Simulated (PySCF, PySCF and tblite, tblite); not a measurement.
# C5H9NSe: a path driven as rotation about a bond, and NMR exchange

How fast is rotation about a bond in C5H9NSe (`C=CN(C)C(C)=[Se]`), and when do the exchanging lines merge?

Computed with tblite 0.8.0 (tight binding) and PySCF 2.14.0 (DFT, with response routines of our own); each step states its level. Atoms count from 0 throughout.

## 1. The starting structure

16 atoms, charge 0, multiplicity 1; geometry from: force field or distance geometry start.

Bonds of the start (Å): C0–C1 1.31, C0–H7 1.10, C0–H8 1.07, C1–H9 1.10, C1–N2 1.43, C3–H10 1.11, C3–H11 1.13, C3–H12 1.09, C4–C5 1.47, C4–Se6 1.88, C5–H13 1.13, C5–H14 1.11, C5–H15 1.08, N2–C3 1.47, N2–C4 1.40.

## 2. GFN2-xTB relaxation, start minimum

The job: settings as JSON, then the geometry in Å.

```
{"job": {"xc": "GFN2-xTB", "basis": "xTB", "kind": "relax"}, "charge": 0, "multiplicity": 1}
C     -1.764600     1.405200    -0.428400
C     -1.218100     0.627800     0.473300
N     -0.263200    -0.397900     0.169000
C     -0.656700    -1.543000    -0.669000
C      1.035100    -0.276500     0.665400
C      2.099500     0.557000     0.097800
Se     1.210200    -1.377200     2.183400
H     -2.471700     2.151100    -0.039000
H     -1.548100     1.326200    -1.477900
H     -1.472600     0.741500     1.534100
H     -1.709600    -1.809700    -0.450300
H     -0.010300    -2.419000    -0.376800
H     -0.465200    -1.237200    -1.696000
H      2.605000     1.069200     0.967100
H      2.857600    -0.117500    -0.361700
H      1.765100     1.309000    -0.602400
```

Run with:

```bash
> OMP_NUM_THREADS=1 python ens_run.py task.json out
```

The driver reads the study from task.json and runs its stages one after another.

The log of the run:

```text
step      E/eV     max force
  0    -579.90221    3.110
  1    -580.13263    1.248
  2    -580.22435    1.048
  3    -580.27388    0.864
  4    -580.33275    0.558
  5    -580.36371    0.584
  6    -580.40242    0.499
  7    -580.42625    0.391
  8    -580.44019    0.328
  9    -580.44911    0.274
 10    -580.45962    0.268
 11    -580.47438    0.390
 12    -580.49361    0.501
 13    -580.51623    0.519
 14    -580.54224    0.480
 15    -580.57129    0.482
 16    -580.60213    0.666
 17    -580.63623    0.653
 18    -580.66981    0.428
 19    -580.70258    0.532
 20    -580.74805    0.658
 21    -580.80673    0.712
 22    -580.88944    0.854
 23    -580.96363    0.809
 24    -581.04934    1.088
 25    -581.12545    0.666
 26    -581.16698    0.842
 27    -581.21546    0.357
 28    -581.25057    0.359
 29    -581.26852    0.268
 30    -581.28063    0.246
 31    -581.29144    0.286
 32    -581.30237    0.254
 33    -581.30954    0.205
 34    -581.31448    0.178
 35    -581.32023    0.253
 36    -581.32824    0.271
 37    -581.33825    0.272
 38    -581.34727    0.246
 39    -581.35463    0.226
 40    -581.36224    0.249
 41    -581.37260    0.305
 42    -581.38063    0.168
 43    -581.38460    0.187
 44    -581.38684    0.175
 45    -581.38979    0.151
 46    -581.39311    0.139
 47    -581.39556    0.093
 48    -581.39724    0.100
 49    -581.39870    0.087
 50    -581.40008    0.088
 51    -581.40110    0.065
 52    -581.40167    0.051
 53    -581.40210    0.051
 54    -581.40261    0.058
 55    -581.40345    0.070
 56    -581.40451    0.088
 57    -581.40583    0.085
 58    -581.40725    0.091
 59    -581.40889    0.113
 60    -581.41084    0.131
 61    -581.41333    0.181
 62    -581.41669    0.198
 63    -581.42110    0.219
 64    -581.42408    0.222
 65    -581.42756    0.328
 66    -581.43202    0.183
 67    -581.43705    0.139
 68    -581.44097    0.241
 69    -581.44476    0.213
 70    -581.44864    0.220
 71    -581.45302    0.151
 72    -581.45635    0.145
 73    -581.46011    0.120
 74    -581.46277    0.141
 75    -581.46560    0.128
 76    -581.46698    0.207
 77    -581.47061    0.112
 78    -581.47234    0.078
 79    -581.47360    0.065
 80    -581.47414    0.057
 81    -581.47504    0.049
 82    -581.47533    0.036
 83    -581.47554    0.036
 84    -581.47576    0.032
 85    -581.47596    0.026
 86    -581.47611    0.027
 87    -581.47626    0.021
 88    -581.47635    0.021
 89    -581.47643    0.019
 90    -581.47650    0.018
 91    -581.47662    0.021
 92    -581.47676    0.027
 93    -581.47690    0.029
 94    -581.47703    0.030
 95    -581.47717    0.029
 96    -581.47738    0.031
 97    -581.47766    0.040
 98    -581.47793    0.045
 99    -581.47814    0.038
100    -581.47832    0.031
101    -581.47848    0.028
102    -581.47864    0.027
103    -581.47876    0.027
104    -581.47884    0.019
105    -581.47891    0.019
106    -581.47897    0.017
107    -581.47903    0.017
108    -581.47908    0.015
109    -581.47912    0.015
110    -581.47917    0.013
111    -581.47921    0.016
112    -581.47925    0.016
113    -581.47930    0.015
114    -581.47934    0.012
115    -581.47937    0.011
116    -581.47939    0.009
117    -581.47940    0.006
118    -581.47940    0.007
119    -581.47941    0.008
120    -581.47943    0.010
121    -581.47944    0.014
122    -581.47947    0.015
123    -581.47952    0.015
124    -581.47957    0.018
125    -581.47962    0.017
126    -581.47965    0.011
127    -581.47968    0.013
128    -581.47970    0.011
129    -581.47972    0.011
130    -581.47975    0.011
131    -581.47977    0.012
132    -581.47979    0.013
133    -581.47983    0.018
134    -581.47989    0.022
135    -581.48001    0.031
136    -581.48018    0.032
137    -581.48037    0.029
138    -581.48056    0.031
139    -581.48073    0.030
140    -581.48088    0.056
141    -581.48112    0.043
142    -581.48136    0.034
143    -581.48156    0.051
144    -581.48168    0.039
145    -581.48181    0.022
146    -581.48193    0.023
147    -581.48203    0.033
148    -581.48214    0.024
149    -581.48219    0.017
150    -581.48225    0.014
151    -581.48230    0.018
152    -581.48234    0.015
153    -581.48237    0.016
154    -581.48241    0.014
155    -581.48243    0.024
156    -581.48246    0.014
157    -581.48248    0.011
158    -581.48251    0.014
159    -581.48253    0.014
160    -581.48256    0.014
161    -581.48259    0.014
162    -581.48259    0.011
163    -581.48261    0.011
164    -581.48262    0.013
165    -581.48262    0.006
166    -581.48263    0.006
167    -581.48264    0.005
168    -581.48264    0.004
169    -581.48264    0.003
170    -581.48265    0.003
```

Gain 1.580 eV; displacement 1.08 Å root mean square.

## 3. Relaxed scan, rotation

The job: settings as JSON, then the geometry in Å.

```
{"job": {"xc": "GFN2-xTB", "basis": "xTB", "coordinate": [["t", [5, 4, 2, 1], 0.25], ["t", [5, 4, 2, 3], 0.25], ["t", [6, 4, 2, 1], 0.25], ["t", [6, 4, 2, 3], 0.25]], "kind": "drive"}, "charge": 0, "multiplicity": 1}
C     -1.933480     1.115108    -0.519990
C     -0.687263     0.883251    -0.118021
N     -0.069621    -0.359674    -0.070657
C     -0.873095    -1.485938    -0.493744
C      1.201466    -0.521055     0.343935
C      1.983442     0.683396     0.766973
Se     2.029305    -2.120862     0.421662
H     -2.310353     2.121427    -0.515154
H     -2.613111     0.356355    -0.859539
H     -0.080498     1.711928     0.205856
H     -1.756439    -1.569576     0.140313
H     -0.292498    -2.401151    -0.413160
H     -1.181568    -1.352330    -1.531221
H      1.515209     1.180030     1.617655
H      2.980464     0.368837     1.063823
H      2.080440     1.399199    -0.050143
```

The log of the run:

```text
point  coordinate     E/eV
  0    104.400     -581.46084
  1    118.800     -581.38796
  2    133.200     -581.24277
  3    147.800     -581.03255
  4    163.000     -580.80034
  5    179.900     -580.66075
  6    196.600     -580.80605
  7    211.700     -581.01887
  8    226.400     -581.21251
  9    240.700     -581.35519
 10    255.200     -581.42111
 11    269.800     -581.43489
```

The highest point is number 5, 18.5 kcal/mol above the first.

## 4. Nudged elastic band, leg 1

The job, as its differences from that of step 3:

```diff
@@ -1,2 +1,2 @@
-{"job": {"xc": "GFN2-xTB", "basis": "xTB", "coordinate": [["t", [5, 4, 2, 1], 0.25], ["t", [5, 4, 2, 3], 0.25], ["t", [6, 4, 2, 1], 0.25], ["t", [6, 4, 2, 3], 0.25]], "kind": "drive"}, "charge": 0, "multiplicity": 1}
+{"job": {"xc": "GFN2-xTB", "basis": "xTB", "kind": "neb"}, "charge": 0, "multiplicity": 1}
 C     -1.933480     1.115108    -0.519990
```

The log of the run:

```text
image   E - E0 / eV
  0       0.0000
  1       0.1317
  2       0.5399
  3       0.8199
  4       0.3752
  5       0.1145
  6       0.0459
```

The highest point is number 3, 18.9 kcal/mol above the first.

## 5. Saddle search, leg 1

The job: settings as JSON, then the geometry in Å.

```
{"job": {"xc": "GFN2-xTB", "basis": "xTB", "kind": "saddle"}, "charge": 0, "multiplicity": 1}
C     -1.991502     1.122434    -0.878561
C     -0.683117     0.947938    -0.731552
N     -0.064185    -0.184550    -0.254222
C     -0.823328    -1.363616     0.089920
C      1.327430    -0.220796    -0.123745
C      1.883949     0.224792     1.187285
Se     2.365927    -0.731570    -1.466506
H     -2.369285     2.053172    -1.257061
H     -2.715864     0.367425    -0.636585
H      0.015604     1.733522    -0.988411
H     -1.503961    -1.161793     0.922492
H     -0.135618    -2.157435     0.376790
H     -1.407995    -1.701281    -0.770025
H      1.120220     0.211022     1.961974
H      2.733251    -0.388955     1.481143
H      2.248476     1.249691     1.087066
```

The log of the run:

```text
step      E/eV     max force
  0    -580.66273   0.0243
  1    -580.66750   0.1375
  2    -580.66485   0.0350
  3    -580.66726   0.0228
  4    -580.67073   0.0677
  5    -580.66870   0.0249
  6    -580.67018   0.0229
  7    -580.67244   0.0275
  8    -580.67489   0.0294
  9    -580.67758   0.0251
 10    -580.68013   0.0815
 11    -580.67907   0.0243
 12    -580.68111   0.0234
 13    -580.68317   0.0319
 14    -580.68499   0.0471
 15    -580.68760   0.0329
 16    -580.69061   0.0389
 17    -580.69325   0.0678
 18    -580.69619   0.0537
 19    -580.69915   0.1167
 20    -580.69755   0.0256
 21    -580.69952   0.0261
 22    -580.70116   0.0389
 23    -580.70256   0.0507
 24    -580.70375   0.0684
 25    -580.70495   0.0623
 26    -580.70641   0.0492
 27    -580.70737   0.1281
 28    -580.70716   0.0223
 29    -580.70791   0.0425
 30    -580.70849   0.0536
 31    -580.70902   0.0345
 32    -580.70925   0.0351
 33    -580.70937   0.0127
 34    -580.70941   0.0122
 35    -580.70942   0.0010
lowest wavenumbers (cm-1): -138.3 81.7 104.7 156.7 182.7 216.5
```

Point group C1; 1 imaginary mode, 138i cm⁻¹, carried by C3, C5, C1. Steps downhill from it reached both ends.

## 6. Saddle search, other pyramid

The job: settings as JSON, then the geometry in Å.

```
{"job": {"xc": "GFN2-xTB", "basis": "xTB", "kind": "saddle"}, "charge": 0, "multiplicity": 1}
C     -1.769850    -1.853201    -1.117602
C     -0.656578    -1.526778    -0.472367
N     -0.004381    -0.307898    -0.515808
C     -0.446922     0.712832    -1.438991
C      1.361331    -0.294971    -0.179641
C      1.718400     0.222022     1.171216
Se     2.552271    -0.882234    -1.342903
H     -2.225371    -2.811464    -0.952234
H     -2.270582    -1.193247    -1.801394
H     -0.187462    -2.224262     0.210197
H     -0.330746     0.411173    -2.487112
H      0.131948     1.618240    -1.259191
H     -1.497725     0.928465    -1.247089
H      1.280595    -0.416515     1.940943
H      2.796204     0.253173     1.305539
H      1.300494     1.221342     1.306513
```

The log of the run:

```text
step      E/eV     max force
  0    -580.68700   0.4367
  1    -580.70638   0.0507
  2    -580.70635   0.0355
  3    -580.70660   0.0129
  4    -580.70661   0.0105
  5    -580.70661   0.0017
lowest wavenumbers (cm-1): -140.7 68.5 118.0 158.1 165.6 186.7
```

Point group C1; 1 imaginary mode, 141i cm⁻¹, carried by C3, C5, C1. Steps downhill from it reached both ends.

## 7. Shieldings, start: PBE0/pcSseg-1

The job: settings as JSON, then the geometry in Å.

```
{"job": {"kind": "nmr", "xc": "PBE0", "basis": "pcSseg-1", "pop": false}, "charge": 0, "multiplicity": 1}
C     -1.933480     1.115108    -0.519990
C     -0.687263     0.883251    -0.118021
N     -0.069621    -0.359674    -0.070657
C     -0.873095    -1.485938    -0.493744
C      1.201466    -0.521055     0.343935
C      1.983442     0.683396     0.766973
Se     2.029305    -2.120862     0.421662
H     -2.310353     2.121427    -0.515154
H     -2.613111     0.356355    -0.859539
H     -0.080498     1.711928     0.205856
H     -1.756439    -1.569576     0.140313
H     -0.292498    -2.401151    -0.413160
H     -1.181568    -1.352330    -1.531221
H      1.515209     1.180030     1.617655
H      2.980464     0.368837     1.063823
H      2.080440     1.399199    -0.050143
```

The log of the run:

```text
coarse grid: 60600 points
cycle   1  E = -2651.2775561529  dE = -4.295e-02  |g| = 7.632e-01  |ddm| = 3.719e+00
cycle   2  E = -2651.1190715101  dE =  1.585e-01  |g| = 9.450e-01  |ddm| = 1.495e+00
cycle   3  E = -2651.3055750004  dE = -1.865e-01  |g| = 4.410e-01  |ddm| = 1.340e+00
cycle   4  E = -2651.3519575997  dE = -4.638e-02  |g| = 6.006e-02  |ddm| = 4.650e-01
cycle   5  E = -2651.3525571980  dE = -5.996e-04  |g| = 2.078e-02  |ddm| = 7.499e-02
cycle   6  E = -2651.3526789367  dE = -1.217e-04  |g| = 6.527e-03  |ddm| = 3.348e-02
cycle   7  E = -2651.3526909372  dE = -1.200e-05  |g| = 2.231e-03  |ddm| = 7.973e-03
cycle   8  E = -2651.3526920536  dE = -1.116e-06  |g| = 3.023e-04  |ddm| = 1.852e-03
final grid: 128456 points
cycle   9  E = -2651.3526900611  dE = -3.645e-08  |g| = 3.753e-04  |ddm| = 2.288e-03
cycle  10  E = -2651.3526900290  dE =  3.211e-08  |g| = 5.268e-04  |ddm| = 8.601e-04
cycle  11  E = -2651.3526900929  dE = -6.384e-08  |g| = 6.026e-05  |ddm| = 4.815e-04
cycle  12  E = -2651.3526900936  dE = -7.585e-10  |g| = 1.143e-05  |ddm| = 5.861e-05
converged SCF energy = -2651.3526900936

GIAO shielding tensors (ppm)
atom      isotropic    diamagn.    paramagn.     s11        s22        s33       span
  0 C       86.439     255.420    -168.981      4.094     85.599    169.623    165.529
  1 C       48.544     255.082    -206.539    -58.065     66.307    137.389    195.454
  2 N       67.808     332.568    -264.760    -64.133     87.323    180.234    244.368
  3 C      148.389     247.160     -98.771    129.444    139.885    175.837     46.394
  4 C      -38.862     253.390    -292.251   -221.958     -9.101    114.475    336.433
  5 C      151.227     249.000     -97.772    128.834    144.169    180.678     51.844
  6 Se     672.172    2999.073   -2326.901   -370.835    833.884   1553.469   1924.304
  7 H       27.049      29.569      -2.520     24.923     26.312     29.911      4.987
  8 H       27.180      32.145      -4.965     24.486     25.141     31.912      7.426
  9 H       24.403      33.842      -9.439     19.924     22.712     30.572     10.649
 10 H       28.902      30.750      -1.849     24.946     26.915     34.844      9.897
 11 H       25.076      29.711      -4.634     16.885     26.345     32.000     15.115
 12 H       28.892      30.757      -1.865     24.922     26.916     34.837      9.915
 13 H       29.024      29.999      -0.975     24.572     28.098     34.404      9.833
 14 H       27.820      28.991      -1.170     21.502     30.636     31.323      9.821
 15 H       29.033      30.014      -0.981     24.567     28.113     34.419      9.853
```

Run time: 35 s. Hardware: 1 thread of Intel Xeon Platinum 8488C, shared host; peak memory 0.81 GiB.

This run: HOMO -5.67 eV, LUMO -1.53 eV; dipole 3.84 D.

## 8. Shieldings, saddle of leg 1: PBE0/pcSseg-1

The job: settings as JSON, then the geometry in Å.

```
{"job": {"kind": "nmr", "xc": "PBE0", "basis": "pcSseg-1", "pop": false}, "charge": 0, "multiplicity": 1}
C     -1.874748     1.202991    -0.808967
C     -0.583549     0.899328    -0.862347
N     -0.004381    -0.307898    -0.515808
C     -0.806551    -1.340409     0.100992
C      1.361331    -0.294971    -0.179641
C      1.718400     0.222022     1.171216
Se     2.552271    -0.882234    -1.342903
H     -2.218501     2.153689    -1.171074
H     -2.623781     0.531208    -0.432802
H      0.136245     1.608065    -1.252262
H     -1.195518    -1.041332     1.081966
H     -0.194301    -2.234542     0.214384
H     -1.644211    -1.573917    -0.555751
H      1.280595    -0.416515     1.940943
H      2.796204     0.253173     1.305539
H      1.300494     1.221342     1.306513
```

The log of the run:

```text
coarse grid: 60600 points
cycle   1  E = -2651.2454651460  dE = -7.967e-02  |g| = 7.770e-01  |ddm| = 3.746e+00
cycle   2  E = -2651.1231692975  dE =  1.223e-01  |g| = 8.851e-01  |ddm| = 1.222e+00
cycle   3  E = -2651.2583097122  dE = -1.351e-01  |g| = 4.801e-01  |ddm| = 1.205e+00
cycle   4  E = -2651.3161524790  dE = -5.784e-02  |g| = 8.929e-02  |ddm| = 5.366e-01
cycle   5  E = -2651.3178695349  dE = -1.717e-03  |g| = 2.375e-02  |ddm| = 1.159e-01
cycle   6  E = -2651.3180194849  dE = -1.499e-04  |g| = 8.784e-03  |ddm| = 3.363e-02
cycle   7  E = -2651.3180373928  dE = -1.791e-05  |g| = 2.461e-03  |ddm| = 8.185e-03
cycle   8  E = -2651.3180387207  dE = -1.328e-06  |g| = 5.605e-04  |ddm| = 2.472e-03
final grid: 128456 points
cycle   9  E = -2651.3180582012  dE =  2.243e-07  |g| = 1.147e-03  |ddm| = 2.471e-03
cycle  10  E = -2651.3180565807  dE =  1.620e-06  |g| = 2.680e-03  |ddm| = 3.839e-03
cycle  11  E = -2651.3180585573  dE = -1.977e-06  |g| = 2.705e-04  |ddm| = 2.762e-03
cycle  12  E = -2651.3180585725  dE = -1.525e-08  |g| = 3.171e-05  |ddm| = 2.131e-04
cycle  13  E = -2651.3180585727  dE = -2.274e-10  |g| = 8.023e-06  |ddm| = 3.452e-05
converged SCF energy = -2651.3180585727

GIAO shielding tensors (ppm)
atom      isotropic    diamagn.    paramagn.     s11        s22        s33       span
  0 C      102.255     256.072    -153.817     15.028    115.762    175.975    160.947
  1 C       42.247     254.496    -212.250    -67.437     57.803    136.375    203.812
  2 N      131.002     332.265    -201.262     77.575    124.139    191.292    113.717
  3 C      150.102     248.370     -98.268    119.786    148.417    182.102     62.316
  4 C     -108.815     256.542    -365.357   -360.198    -71.544    105.296    465.493
  5 C      142.790     247.726    -104.936    112.164    130.298    185.908     73.743
  6 Se    -891.037    2997.822   -3888.859  -3518.425   -661.676   1506.990   5025.415
  7 H       27.537      29.698      -2.160     25.672     26.065     30.875      5.203
  8 H       27.774      32.968      -5.194     25.043     25.923     32.357      7.314
  9 H       25.473      32.075      -6.602     22.757     24.368     29.293      6.536
 10 H       29.048      31.916      -2.868     25.095     27.238     34.811      9.716
 11 H       28.854      30.655      -1.801     25.111     27.808     33.642      8.530
 12 H       28.445      30.873      -2.428     25.339     25.957     34.039      8.700
 13 H       28.689      29.458      -0.769     24.995     28.643     32.429      7.434
 14 H       27.696      28.948      -1.252     23.941     28.888     30.259      6.318
 15 H       28.907      29.817      -0.910     25.176     28.893     32.652      7.476
```

Run time: 49 s. Hardware: 1 thread of Intel Xeon Platinum 8488C, shared host; peak memory 0.91 GiB.

Key values: HOMO -5.87 eV, LUMO -2.50 eV; dipole 2.34 D.

Orbitals, density, ELF and potential are computed afterwards from the orbital file.

Frontier orbitals at PBE0/pcSseg-1, with the share of their density that lies nearest to each atom:

```
orbital  energy (eV)                     lies on
   HOMO        -5.87  N2 29 %; Se6 26 %; C0 21 %
   LUMO        -2.50           Se6 43 %; C4 41 %
```

ELF in a plane through or near 6 of the atoms.

Ten even steps from ' ' (0.00) to '@' (1.00):
```
                                                        
                                                        
                                                        
                                                        
                          --##@@**        ::            
                          ##@@@@@@--    ++##**          
                          **@@@@@@==..::##@@%%::        
                  ..----  ::##@@**++++++##%%**..        
                ..==**====::======**@@##**++::          
                --**::..%%****%%++**####**==::          
                --**--==%%::**++--  ..--==--..          
              ..--++++--==**####::      ....            
                ..::    ::==++==%%@@##--                
                      ++@@@@##**@@@@@@@@..              
                    --@@@@@@@@++@@@@@@@@::              
                    --@@@@@@%%::++@@%%**                
                      ==##**::                          
                                                        
                                                        
                                                        
```
The map spans 11.1 Å across and 9.6 Å up, centred on the molecule. Atoms in the plane (x, y in Å): C1 (1.0, 0.8), N2 (0.1, -0.2), C4 (-1.2, 0.1), H9 (0.6, 1.8), H11 (-0.4, -2.2), H12 (1.4, -1.8).

On the surface of density 0.002 e/bohr³ the electrostatic potential runs from -1.25 V near Se6 to 1.04 V near H13.

(Part 1 of 3 ends here.)
